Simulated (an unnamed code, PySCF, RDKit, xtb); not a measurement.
# GaH2SeCl3: ranking a sample of isomers

A sample of isomers of GaH2SeCl3 is drawn. Aim: find which of them has the lowest free energy at 298.15 K, then its properties. The sample is small against all isomers, and the most stable one of this formula need not be in it. One structure proposed beforehand is put among the starts (marked given), to see whether the search confirms or beats it.

Plan: many cheap relaxations first (GFN2-xTB), then density-functional screening, relaxation at PBE0-D4/def2-SVP, vibrations (at GFN2-xTB) and a final energy. The numbers are computed, not measured.

1 further run of the same task is left out (set aside as unsound or not needed).

## Step 1: Drawing up candidates

Isomers were drawn by moving bonds and hydrogen atoms under normal valences; this is a sample, not all of them. O–O, O–halogen and N–halogen bonds and N–N–N chains are not drawn. That gives 3 candidates.

| label | SMILES | spin |
| --- | --- | --- |
| c211 | [Cl][GaH2-][Se+](Cl)Cl | singlet |
| c325 | Cl[SeH+][GaH-]([Cl])[Cl] | singlet |
| c475 | [Cl][Ga-]([Cl])([Cl])[SeH2+] | singlet |

Candidates are built by distance geometry, with a force field where one applies, in up to four conformers (letters a to d).

## Step 2: First filter: tight binding

All 6 starts are relaxed the same way. One of them, c475a (given structure), in full:

start.xyz

```xyz
7
c475a
Cl    -0.663700    -1.339100     2.244900
Cl     1.927900    -1.812800    -0.133700
Cl    -1.322200    -1.269700    -1.302700
Ga     0.069500    -0.743500     0.249900
Se     0.475000     1.618500     0.164100
H     -1.037400     1.904000     0.077500
H      0.612100     1.574600    -1.345600
```

On the command line:

```sh
$ xtb start.xyz --gfn 2 --opt
```

What it wrote (excerpt; [...] marks lines left out):

```text
* xtb version 6.7.1
[...]
          :  # basis functions                  52          :
[...]
          :  # electrons                        32          :
[...]
          :  Hamiltonian                  GFN2-xTB          :
[...]
          :  net charge                          0          :
          :  unpaired electrons                  0          :
[...]
   *** convergence criteria satisfied after 16 iterations ***
[...]
   *** GEOMETRY OPTIMIZATION CONVERGED AFTER 10 ITERATIONS ***
[...]
   *** convergence criteria satisfied after 3 iterations ***
[...]
         ::                     SUMMARY                     ::
         :::::::::::::::::::::::::::::::::::::::::::::::::::::
         :: total energy             -19.240723475275 Eh    ::
         :: gradient norm              0.000634501675 Eh/a0 ::
         :: HOMO-LUMO gap              4.450423245487 eV    ::
         ::.................................................::
         :: SCC energy               -19.264556781118 Eh    ::
         :: -> isotropic ES            0.017926684578 Eh    ::
         :: -> anisotropic ES         -0.001963156150 Eh    ::
         :: -> anisotropic XC         -0.001103521436 Eh    ::
         :: -> dispersion             -0.007969769644 Eh    ::
         :: repulsion energy           0.023833305842 Eh    ::
         :: add. restraining           0.000000000000 Eh    ::
         :: total charge              -0.000000000000 e     ::
         :::::::::::::::::::::::::::::::::::::::::::::::::::::
[...]
        16        2.0000           -0.4324768             -11.7683 (HOMO)
        17                         -0.2689268              -7.3179 (LUMO)
[...]
     #   Z          covCN         q      C6AA      α(0)
     1  17 Cl       0.793    -0.058   100.847    15.362
     2  17 Cl       0.793    -0.057   100.817    15.360
     3  17 Cl       0.793    -0.075   101.365    15.401
     4  31 Ga       2.799    -0.135   222.370    33.441
     5  34 Se       2.270    -0.003   235.826    26.758
     6   1 H        0.924     0.164     1.299     1.782
     7   1 H        0.924     0.164     1.299     1.782
[...]
     #   Z sym  total        # sym  WBO       # sym  WBO       # sym  WBO
 ---------------------------------------------------------------------------
     1  17 Cl   1.559 --     4 Ga   1.286     2 Cl   0.120     3 Cl   0.117
     2  17 Cl   1.561 --     4 Ga   1.288     1 Cl   0.120     3 Cl   0.117
     3  17 Cl   1.537 --     4 Ga   1.268     2 Cl   0.117     1 Cl   0.117
     4  31 Ga   4.212 --     2 Cl   1.288     1 Cl   1.286     3 Cl   1.268
                             5 Se   0.322
     5  34 Se   2.308 --     7 H    0.942     6 H    0.942     4 Ga   0.322
     6   1 H    0.973 --     5 Se   0.942
     7   1 H    0.973 --     5 Se   0.942
 ---------------------------------------------------------------------------
[...]
molecular dipole:
                 x           y           z       tot (Debye)
 q only:       -0.080       1.935      -0.516
   full:       -0.125       0.993      -0.365       2.708
molecular quadrupole (traceless):
[...]
          | TOTAL ENERGY              -19.240723475275 Eh   |
          | GRADIENT NORM               0.000634501675 Eh/α |
          | HOMO-LUMO GAP               4.450423245487 eV   |
           -------------------------------------------------
[...]
```

## Step 3: What the search left

6 of the 6 relaxations converged; the search merged 1 into others by its test of bonds and energy. 5 distinct structures remain:

| label | start | SMILES after | spin | energy (kcal/mol) | note |
| --- | --- | --- | --- | --- | --- |
| c475a | given | [Cl][Ga]([Cl])[Cl].[SeH2] ‡ | singlet | 0.0 | loosely bound |
| c325a | drawn | [Cl][GaH]([Cl])[Cl][SeH] ‡ | singlet | 19.6 | bonds changed |
| c325b | drawn | [Cl][SeH][GaH]([Cl])[Cl] ‡ | singlet | 23.9 |  |
| c211b | drawn | [Cl][GaH2].[Cl][Se][Cl] ‡ | singlet | 48.7 | loosely bound |
| c211a | drawn | [Cl][GaH2][Se]([Cl])[Cl] ‡ | singlet | 48.8 |  |

‡ marks the bonded skeleton alone, with all bonds drawn single: no Lewis structure was assigned that passes a check against the bond lengths.

## Step 4: Second filter: single points

A choice of the minima (the low ones first, few conformers of a pattern, up to a cap) and the lowest that fell apart get a single point at r2SCAN-D4/def2-SVP on the tight-binding geometry, and one at HF/STO-3G for comparison. Some singlets are also tried as triplets at the same geometry (label ending in t). Labels ending in rt stand at geometries of the second relaxation in the next step. The first, c475a:

input.yaml

```yaml
basis:
  gaussian:
    orbitals: def2-SVP
crystal:
  periodic: [false, false, false]
  atoms:
    - symbol: Cl
      position_ang: [-0.687890, -1.268835, 2.240787]
    - symbol: Cl
      position_ang: [1.999817, -1.776546, -0.133656]
    - symbol: Cl
      position_ang: [-1.363952, -1.256554, -1.291279]
    - symbol: Ga
      position_ang: [0.037380, -1.176669, 0.277257]
    - symbol: Se
      position_ang: [0.463660, 1.762521, 0.133138]
    - symbol: H
      position_ang: [-0.967373, 1.970705, 0.036778]
    - symbol: H
      position_ang: [0.579558, 1.677379, -1.308625]
magnetization:
  spin_polarized: false
  initial_magnetization: 0
hamiltonian:
  xc: {name: r2SCAN}
  dispersion: d4
scf:
  lower_state_search: off
output: {orbitals: {seedname: orbitals}}
```

On the command line:

```sh
$ dft run input.yaml --threads 2 --pin off --max-ram 6090MiB --events-out events.jsonl --progress --plain --runs-dir runs
```

What it wrote (excerpt; [...] marks lines left out):

```text
Warning: RAYON_NUM_THREADS=2 ignored (pool sized by the plan → 2); use --threads N
Functional definition: r2SCAN
  name "r2SCAN"
[...]
1402 factors; their error is unknown
[...]
mean field -155304.11765440 eV, -5707.3210548872 hartree, gradient 1.9e-6 eV, S^2 0.000000; 0 other end points of the search recorded, 0 dependent functions left out
reference -155304.11766470 eV, -5707.3210552658 hartree; 59, 59 occupied and 69, 69 virtual orbitals, 1402 factors
Total energy: -155304.18773175 eV, -5707.3236301826 hartree
Checks for a lower state left out: stability, starts, cluster_reference, orbital_swaps, neighbouring_geometries, increment
```

Run time: 4.8 s. Hardware: 2 threads of Intel Xeon at 2.50GHz (Skylake/Cascade Lake), shared host; peak memory 0.2 GiB.

Relative energies in kcal/mol, each column from its lowest structure that stays in one piece:

```
  label                        SMILES     spin  GFN2-xTB  HF/STO-3G  r2SCAN-D4/def2-SVP
  c475a   [Cl][Ga]([Cl])[Cl].[SeH2] ‡  singlet       0.0        0.0                 0.0
  c325a    [Cl][GaH]([Cl])[Cl][SeH] ‡  singlet      19.6       50.0                49.1
  c325b    [Cl][SeH][GaH]([Cl])[Cl] ‡  singlet      23.9       53.6                49.4
 c325at    [Cl][GaH]([Cl])[Cl][SeH] ‡  triplet         –          –               102.6
  c211b     [Cl][GaH2].[Cl][Se][Cl] ‡  singlet      48.7      121.8               103.1
c475art  [Cl][Ga]([Cl])([Cl])[SeH2] ‡  triplet         –          –               123.7
 c475at   [Cl][Ga]([Cl])[Cl].[SeH2] ‡  triplet         –          –               127.7
```

‡ marks the bonded skeleton alone, with all bonds drawn single: no Lewis structure was assigned that passes a check against the bond lengths.

## Step 5: A second relaxation of flagged starts

The search flagged some starts as rearranged, broken or without a Lewis structure after GFN2-xTB; these are relaxed at r2SCAN-D4/def2-SVP instead (label ending in r). The first, c475ar:

input.yaml

```yaml
basis:
  gaussian:
    orbitals: def2-SVP
crystal:
  periodic: [false, false, false]
  atoms:
    - {symbol: Cl, position_ang: [-0.663700, -1.339100, 2.244900]}
    - {symbol: Cl, position_ang: [1.927900, -1.812800, -0.133700]}
    - {symbol: Cl, position_ang: [-1.322200, -1.269700, -1.302700]}
    - {symbol: Ga, position_ang: [0.069500, -0.743500, 0.249900]}
    - {symbol: Se, position_ang: [0.475000, 1.618500, 0.164100]}
    - {symbol: H, position_ang: [-1.037400, 1.904000, 0.077500]}
    - {symbol: H, position_ang: [0.612100, 1.574600, -1.345600]}
scf:
  lower_state_search: off
relax:
  f_tol: 0.01
hamiltonian:
  xc: r2scan
  dispersion: d4
output: {orbitals: {seedname: orbitals}}
```

On the command line:

```sh
$ dft run input.yaml --threads 2 --pin off --max-ram 6090MiB --events-out events.jsonl --progress --plain --runs-dir runs
```

What it wrote (excerpt; [...] marks lines left out):

```text
Warning: RAYON_NUM_THREADS=2 ignored (pool sized by the plan → 2); use --threads N
[...]
[... 2 set-up lines as earlier in the session ...]
[...]
1402 factors; their error is unknown
[...]
mean field -155303.85050193 eV, -5707.3112372151 hartree, gradient 2.2e-6 eV, S^2 0.000000; 0 other end points of the search recorded, 0 dependent functions left out
[...]
reference -155303.85051225 eV, -5707.3112375945 hartree; 59, 59 occupied and 69, 69 virtual orbitals, 1402 factors
relax step   1: F+E_penalty+E_count = -155303.92169909 eV  Δ(F+E_penalty+E_count) = +0.000e0 eV  max|allowed force component| = 2.463e0 eV/Å  Δτ_max = 0.0000 Å  (15 SCF iters, accepted)
[...]
relax step   4: F+E_penalty+E_count = -155304.36790554 eV  Δ(F+E_penalty+E_count) = -6.025e-3 eV  max|allowed force component| = 4.471e-2 eV/Å  Δτ_max = 0.0292 Å  (20 SCF iters, accepted)
[...]
relax step   5: F+E_penalty+E_count = -155304.36843423 eV  Δ(F+E_penalty+E_count) = -5.287e-4 eV  max|allowed force component| = 7.037e-3 eV/Å  Δτ_max = 0.0137 Å  (20 SCF iters, accepted)
Total energy: -155304.36844441 eV, -5707.3302712504 hartree
Atom 0 at    -0.702367    -1.186370     2.262464 Å, force     0.001026    -0.000234    -0.002093 eV/Å
Atom 1 at     2.043603    -1.699302    -0.161179 Å, force    -0.001392    -0.000619     0.000525 eV/Å
Atom 2 at    -1.404984    -1.226821    -1.345547 Å, force    -0.003248    -0.001974    -0.003544 eV/Å
Atom 3 at     0.038144    -1.026261     0.245926 Å, force     0.004305     0.001325     0.007037 eV/Å
Atom 4 at     0.463371     1.578893     0.170664 Å, force    -0.002617    -0.005271    -0.003011 eV/Å
Atom 5 at    -0.972128     1.896250     0.078403 Å, force     0.000633     0.002213     0.000727 eV/Å
Atom 6 at     0.595561     1.595612    -1.296330 Å, force     0.001292     0.004560     0.000359 eV/Å
Dipole moment:     0.019135     1.044201    -0.202442 e Å
Checks for a lower state left out: stability, starts, cluster_reference, orbital_swaps, neighbouring_geometries, increment
```

Run time: 33 s. Hardware: 2 threads of Intel Xeon at 2.50GHz (Skylake/Cascade Lake), shared host; peak memory 0.21 GiB.

Energies at r2SCAN-D4/def2-SVP after that relaxation, from the lowest structure of the screen (which was not relaxed at this level):

```
 label                        SMILES     spin  energy (kcal/mol)
c475ar  [Cl][Ga]([Cl])([Cl])[SeH2] ‡  singlet               -4.2
```

‡ marks the bonded skeleton alone, with all bonds drawn single: no Lewis structure was assigned that passes a check against the bond lengths.

## Step 6: Refinement at PBE0-D4/def2-SVP

3 candidates are relaxed at PBE0-D4/def2-SVP (chosen among the lowest in one piece). The first, c475ar:

input.yaml

```yaml
basis:
  gaussian: {orbitals: def2-SVP}
crystal:
  periodic: [false, false, false]
  atoms:
    - {symbol: Cl, position_ang: [-0.702367, -1.186370, 2.262464]}
    - {symbol: Cl, position_ang: [2.043603, -1.699302, -0.161179]}
    - {symbol: Cl, position_ang: [-1.404984, -1.226821, -1.345547]}
    - {symbol: Ga, position_ang: [0.038144, -1.026261, 0.245926]}
    - {symbol: Se, position_ang: [0.463371, 1.578893, 0.170664]}
    - {symbol: H, position_ang: [-0.972128, 1.896250, 0.078403]}
    - {symbol: H, position_ang: [0.595561, 1.595612, -1.296330]}
hamiltonian: {xc: {name: PBE0}, dispersion: d4}
scf: {lower_state_search: "off"}
relax: {f_tol: 0.006}
```

On the command line:

```sh
$ dft run input.yaml --threads 2 --pin off --max-ram 6090MiB --events-out events.jsonl --progress --plain --runs-dir runs
```

What it wrote (excerpt; [...] marks lines left out):

```text
Warning: RAYON_NUM_THREADS=2 ignored (pool sized by the plan → 2); use --threads N
[...]
Functional definition: PBE0
  name "PBE0"
[...]
1282 factors; integrals over basis functions are off by at most 3.3e-4 eV
[...]
mean field -155279.88082697 eV, -5706.4303679075 hartree, gradient 2.8e-6 eV, S^2 0.000000; 0 other end points of the search recorded, 0 dependent functions left out
[...]
reference -155279.88085460 eV, -5706.4303689231 hartree; 59, 59 occupied and 69, 69 virtual orbitals, 1282 factors
relax step   1: F+E_penalty+E_count = -155280.15049694 eV  Δ(F+E_penalty+E_count) = +0.000e0 eV  max|allowed force component| = 4.248e-2 eV/Å  Δτ_max = 0.0000 Å  (14 SCF iters, accepted)
[...]
relax step   5: F+E_penalty+E_count = -155280.15118412 eV  Δ(F+E_penalty+E_count) = -7.929e-5 eV  max|allowed force component| = 6.439e-3 eV/Å  Δτ_max = 0.0037 Å  (13 SCF iters, accepted)
[...]
relax step   6: F+E_penalty+E_count = -155280.15119283 eV  Δ(F+E_penalty+E_count) = -8.706e-6 eV  max|allowed force component| = 1.558e-3 eV/Å  Δτ_max = 0.0014 Å  (13 SCF iters, accepted)
Total energy: -155280.15122053 eV, -5706.4403046875 hartree
Atom 0 at    -0.701417    -1.178280     2.260499 Å, force    -0.000290     0.000166     0.000428 eV/Å
Atom 1 at     2.042799    -1.695051    -0.160929 Å, force     0.000660    -0.000231    -0.000241 eV/Å
Atom 2 at    -1.406318    -1.239835    -1.346131 Å, force    -0.001141    -0.000049    -0.001437 eV/Å
Atom 3 at     0.034764    -1.033910     0.243188 Å, force     0.000924    -0.001047     0.001558 eV/Å
Atom 4 at     0.460128     1.565414     0.168877 Å, force     0.000492     0.000025     0.000502 eV/Å
Atom 5 at    -0.969891     1.905447     0.084903 Å, force    -0.000545     0.000564    -0.000089 eV/Å
Atom 6 at     0.601134     1.608216    -1.296007 Å, force    -0.000101     0.000572    -0.000720 eV/Å
Dipole moment:     0.018668     1.038451    -0.201463 e Å
Checks for a lower state left out: stability, starts, cluster_reference, orbital_swaps, neighbouring_geometries, increment
```

It took 49 s on 2 threads of Intel Xeon at 2.50GHz (Skylake/Cascade Lake), shared host; peak memory 0.36 GiB.

Energy change by step (eV): 0.0000, -0.0005, -0.0006, -0.0006, -0.0007, -0.0007.

After the run. Bond lengths: Cl1–Ga4 2.152 Å, Cl2–Ga4 2.152 Å, Cl3–Ga4 2.155 Å, Ga4–Se5 2.635 Å, Se5–H6 1.472 Å, Se5–H7 1.472 Å. Angles: Cl1–Ga4–Cl2 118.3°, Cl1–Ga4–Cl3 117.1°, Cl1–Ga4–Se5 98.5°, Cl2–Ga4–Cl3 117.1°, Cl2–Ga4–Se5 98.5°, Cl3–Ga4–Se5 100.5°, Ga4–Se5–H6 94.2°, Ga4–Se5–H7 94.1°, H6–Se5–H7 91.7°.

## Step 7: The relaxed candidates

In the column r2SCAN-D4/def2-SVP, labels ending in r are relaxed at that level and the others are single points on GFN2-xTB geometries, so part of their difference is relaxation.

```
 label     spin  r2SCAN-D4/def2-SVP (kcal/mol)  PBE0-D4/def2-SVP, relaxed (kcal/mol)     time                    note
 c475a  singlet                            0.0                                   0.0     56 s  same minimum as c475ar
c475ar  singlet                           -4.2                                   0.0     49 s                        
 c325a  singlet                           49.1                                  47.7  2.2 min
```

c475a: Bond lengths: Cl1–Ga4 2.152 Å, Cl2–Ga4 2.152 Å, Cl3–Ga4 2.155 Å, Ga4–Se5 2.635 Å, Se5–H6 1.473 Å, Se5–H7 1.472 Å. Angles: Cl1–Ga4–Cl2 118.3°, Cl1–Ga4–Cl3 117.1°, Cl1–Ga4–Se5 98.5°, Cl2–Ga4–Cl3 117.1°, Cl2–Ga4–Se5 98.5°, Cl3–Ga4–Se5 100.4°, Ga4–Se5–H6 94.2°, Ga4–Se5–H7 94.2°, H6–Se5–H7 91.7°.

c475ar: Bond lengths: Cl1–Ga4 2.152 Å, Cl2–Ga4 2.152 Å, Cl3–Ga4 2.155 Å, Ga4–Se5 2.635 Å, Se5–H6 1.472 Å, Se5–H7 1.472 Å. Angles: Cl1–Ga4–Cl2 118.3°, Cl1–Ga4–Cl3 117.1°, Cl1–Ga4–Se5 98.5°, Cl2–Ga4–Cl3 117.1°, Cl2–Ga4–Se5 98.5°, Cl3–Ga4–Se5 100.5°, Ga4–Se5–H6 94.2°, Ga4–Se5–H7 94.1°, H6–Se5–H7 91.7°.

c325a: Bond lengths: Cl1–Ga4 2.618 Å, Cl2–Ga4 2.181 Å, Cl3–Ga4 2.149 Å, Cl1–Se5 2.214 Å, Se5–H6 1.484 Å, Ga4–H7 1.549 Å. Angles: Cl1–Ga4–Cl2 94.9°, Cl1–Ga4–Cl3 94.1°, Cl2–Ga4–Cl3 113.6°, Ga4–Cl1–Se5 102.1°, Cl1–Ga4–H7 99.8°, Cl2–Ga4–H7 119.3°, Cl3–Ga4–H7 123.5°, Cl1–Se5–H6 90.8°.

## Step 8: Vibrations and thermal terms

The lowest few go on as finalists. In this search the thermal terms come from GFN2-xTB at its own nearest minimum. The first, c475ar:

start.xyz

```xyz
7
c475ar
Cl    -0.701417    -1.178280     2.260499
Cl     2.042799    -1.695051    -0.160929
Cl    -1.406318    -1.239835    -1.346131
Ga     0.034764    -1.033910     0.243188
Se     0.460128     1.565414     0.168877
H     -0.969891     1.905447     0.084903
H      0.601134     1.608216    -1.296007
```

On the command line:

```sh
$ xtb start.xyz --gfn 2 --ohess tight
```

What it wrote (excerpt; [...] marks lines left out):

```text
* xtb version 6.7.1
[...]
          :  # basis functions                  52          :
[...]
          :  # electrons                        32          :
[...]
          :  Hamiltonian                  GFN2-xTB          :
[...]
          :  net charge                          0          :
          :  unpaired electrons                  0          :
[...]
   *** convergence criteria satisfied after 16 iterations ***
[...]
   *** GEOMETRY OPTIMIZATION CONVERGED AFTER 9 ITERATIONS ***
[...]
   *** convergence criteria satisfied after 3 iterations ***
[...]
         ::                     SUMMARY                     ::
         :::::::::::::::::::::::::::::::::::::::::::::::::::::
         :: total energy             -19.240724422188 Eh    ::
         :: gradient norm              0.000058512867 Eh/a0 ::
         :: HOMO-LUMO gap              4.451894676526 eV    ::
         ::.................................................::
         :: SCC energy               -19.264570727590 Eh    ::
         :: -> isotropic ES            0.017946969248 Eh    ::
         :: -> anisotropic ES         -0.001959803590 Eh    ::
         :: -> anisotropic XC         -0.001107452257 Eh    ::
         :: -> dispersion             -0.007970789312 Eh    ::
         :: repulsion energy           0.023846305402 Eh    ::
         :: add. restraining           0.000000000000 Eh    ::
         :: total charge              -0.000000000000 e     ::
         :::::::::::::::::::::::::::::::::::::::::::::::::::::
[...]
        16        2.0000           -0.4325050             -11.7691 (HOMO)
        17                         -0.2689009              -7.3172 (LUMO)
[...]
     #   Z          covCN         q      C6AA      α(0)
     1  17 Cl       0.793    -0.058   100.839    15.361
     2  17 Cl       0.793    -0.058   100.840    15.362
     3  17 Cl       0.793    -0.075   101.359    15.401
     4  31 Ga       2.800    -0.135   222.373    33.441
     5  34 Se       2.271    -0.002   235.814    26.758
     6   1 H        0.924     0.164     1.299     1.782
     7   1 H        0.924     0.164     1.299     1.782
[...]
          | TOTAL ENERGY              -19.240724422192 Eh   |
          | TOTAL ENTHALPY            -19.213061692156 Eh   |
          | TOTAL FREE ENERGY         -19.263159249987 Eh   |
          | GRADIENT NORM               0.000058584449 Eh/α |
[...]
```

## Step 9: Thermal terms of the finalists

As xtb prints them, at 298.15 K, with its own treatment of low modes:

| label | SMILES | spin | lowest mode (cm⁻¹) | zero-point (kcal/mol) | G − E (kcal/mol) |
| --- | --- | --- | --- | --- | --- |
| c475ar | [Cl][Ga]([Cl])([Cl])[SeH2] ‡ | singlet | 48 | 10.4 | -14.1 |
| c325a | [Cl][GaH]([Cl])[Cl][SeH] ‡ | singlet | 6i | 10.1 | -14.4 |

‡ marks the bonded skeleton alone, with all bonds drawn single: no Lewis structure was assigned that passes a check against the bond lengths.

c325a keeps an imaginary mode, a small one that points to a nearly free motion; the harmonic terms are rough for it.

(Part 1 of 2 ends here.)
